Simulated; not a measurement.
# FH5OSi2: rigid scan of one bond length

How does the energy of FH5OSi2 change as one bond is stretched? Wanted for FH5OSi2: a rigid scan of one bond length.

Computed with an electronic-structure code, driven from Python. Level of theory: B3LYP/cc-pVDZ.

### Step 1. The structure

Bond lengths: F1–Si2 1.560 Å, Si2–O3 1.629 Å, O3–Si4 1.635 Å, Si2–H5 1.496 Å, Si2–H6 1.494 Å, Si4–H7 1.451 Å, Si4–H8 1.509 Å, Si4–H9 1.538 Å. Angles: F1–Si2–O3 105.8°, F1–Si2–H5 109.6°, F1–Si2–H6 110.8°, O3–Si2–H5 110.0°, O3–Si2–H6 110.8°, H5–Si2–H6 109.8°, Si2–O3–Si4 141.1°, O3–Si4–H7 113.6°, O3–Si4–H8 106.4°, O3–Si4–H9 110.2°, H7–Si4–H8 108.9°, H7–Si4–H9 110.5°, H8–Si4–H9 106.8°.

fh5osi2.xyz, read by the script:

```xyz
9

F    -1.60020    0.89030   -1.31890
Si   -0.18300    1.29550   -0.80770
O     0.52960   -0.08920   -0.32960
Si    0.35380   -1.30310    0.75170
H     0.59710    1.91280   -1.92560
H    -0.28540    2.25950    0.32960
H     1.47290   -2.22710    0.77630
H    -0.89210   -2.05410    0.35160
H     0.09580   -0.73110    2.15540
```

### Step 2. The script

File scan_fh5osi2.py:

```python
'''Stretching a bond of FH5OSi2, the rest held rigid.'''

import dft as az
import matplotlib.pyplot as plt
import numpy as np

mol = az.Crystal.molecule_from_extxyz('fh5osi2.xyz')

symbols = [site.symbol for site in mol.cartesian_sites]
start = np.array([site.position_ang for site in mol.cartesian_sites])
axis = (start[7] - start[3]) / np.linalg.norm(start[7] - start[3])
moving = [7]
lengths, energies = [1.328, 1.388, 1.448, 1.509, 1.569, 1.629, 1.69, 1.78], []
for length in lengths:
    xyz = start.copy()
    xyz[moving] += (length - np.linalg.norm(start[7] - start[3])) * axis
    point = az.Crystal.molecule()
    for symbol, place in zip(symbols, xyz):
        point = point.atom(symbol, place.tolist())
    calc = (
        point.calculation()
        .basis(gaussian='cc-pVDZ')
        .functional('b3lyp')
        .accuracy('medium')
    )
    data = calc.run(threads=1).report
    energies.append(data['free_energy_ev'])
    print(f'r = {length:6.3f} A  E = {energies[-1]:.5f} eV  <S^2> = {abs(data["mean_field"]["state"]["spin_squared"]):.3f}')

# quartic fit about the minimum
fit = np.polynomial.Polynomial.fit(lengths, np.array(energies) - min(energies), 4).convert()
roots = [r.real for r in fit.deriv().roots() if abs(r.imag) < 1e-9 and fit.deriv(2)(r.real) > 0]
r_e = min(roots, key=lambda r: abs(r - lengths[int(np.argmin(energies))]))
print(f'minimum of the fit at {r_e:.4f} A, force constant {fit.deriv(2)(r_e):.2f} eV/A^2')
plt.figure(figsize=(4.5, 3))
plt.plot(lengths, np.array(energies) - min(energies), 'o-')
plt.xlabel('bond length (A)')
plt.ylabel('E - E(min) (eV)')
plt.tight_layout()
plt.savefig('scan.png', dpi=100)
```

### Step 3. The calls as engine input

The package turns the script's settings into the engine's input (first run):

```yaml
crystal:
  periodic: [false, false, false]
  atoms:
    - { symbol: F, position_ang: [-1.6002, 0.8903, -1.3189] }
    - { symbol: Si, position_ang: [-0.183, 1.2955, -0.8077] }
    - { symbol: O, position_ang: [0.5296, -0.0892, -0.3296] }
    - { symbol: Si, position_ang: [0.3538, -1.3031, 0.7517] }
    - { symbol: H, position_ang: [0.5971, 1.9128, -1.9256] }
    - { symbol: H, position_ang: [-0.2854, 2.2595, 0.3296] }
    - { symbol: H, position_ang: [1.4729, -2.2271, 0.7763] }
    - { symbol: H, position_ang: [-0.7428346144247718, -1.9641262424215455, 0.3995340884249529] }
    - { symbol: H, position_ang: [0.0958, -0.7311, 2.1554] }
accuracy: medium
basis:
  gaussian:
    orbitals: cc-pVDZ
hamiltonian:
  xc: b3lyp
```

### Step 4. Launch

Started as:

```
$ python scan_fh5osi2.py
```

Log:

```text
r =  1.328 A  E = -20604.31338 eV  <S^2> = 0.000
r =  1.388 A  E = -20604.50952 eV  <S^2> = 0.000
r =  1.448 A  E = -20604.60802 eV  <S^2> = 0.000
r =  1.509 A  E = -20604.62976 eV  <S^2> = 0.000
r =  1.569 A  E = -20604.59118 eV  <S^2> = 0.000
r =  1.629 A  E = -20604.50686 eV  <S^2> = 0.000
r =  1.690 A  E = -20604.38562 eV  <S^2> = 0.000
r =  1.780 A  E = -20604.16047 eV  <S^2> = 0.000
minimum of the fit at 1.4975 A, force constant 17.34 eV/A^2
```

It took 27 s on 1 thread of Arm Neoverse V1, shared host; peak memory 0.27 GiB.

### Step 5. Inputs of later runs

The engine's inputs for some of the other runs:

Run 3, against run 1:

```diff
@@ -11 +11 @@
-    - { symbol: H, position_ang: [-0.7428346144247718, -1.9641262424215455, 0.3995340884249529] }
+    - { symbol: H, position_ang: [-0.8419281036800221, -2.0238575293873478, 0.36771186749949686] }
```

Run 7, against run 1:

```diff
@@ -11 +11 @@
-    - { symbol: H, position_ang: [-0.7428346144247718, -1.9641262424215455, 0.3995340884249529] }
+    - { symbol: H, position_ang: [-1.0417666403447772, -2.1443156247683826, 0.30353705529982716] }
```

Run 8, against run 1:

```diff
@@ -11 +11 @@
-    - { symbol: H, position_ang: [-0.7428346144247718, -1.9641262424215455, 0.3995340884249529] }
+    - { symbol: H, position_ang: [-1.1160867572862152, -2.189114089992734, 0.2796703896057351] }
```

### Step 6. What each run gave

From the records of these 8 runs:

```tsv
run	distance (Å)	energy from run 4 (eV)	SCF cycles	CPU time (s)
1	1.33	0.3164	16	3.3
2	1.39	0.1202	16	3.3
3	1.45	0.0217	16	3.3
4	1.51	0.0000	16	3.2
5	1.57	0.0386	16	3.2
6	1.63	0.1229	16	3.1
7	1.69	0.2441	16	3.2
8	1.78	0.4693	16	3.2
```

### Step 7. Results

| quantity | value |
| --- | --- |
| bond length at the fit's minimum | 1.4975 Å |
| runs compared | 8 |
| range of energy | 0.469 eV |
| lowest point, distance (Å) | 1.51 |

**Reading.** The lowest point, at 1.51, lies inside the range. The ends stand 0.316 and 0.469 eV above it. The distance scanned is the script's pair 3, 7. What to keep in mind:
- The rest of the molecule is held rigid at a force-field or estimated start geometry, and the basis set is modest; single-reference methods fail as a bond breaks.
- b3lyp holds the VWN-RPA fit, as in Gaussian; the form of ORCA and Turbomole is b3lyp5.
- The orbitals are restricted, so S² is zero by construction.
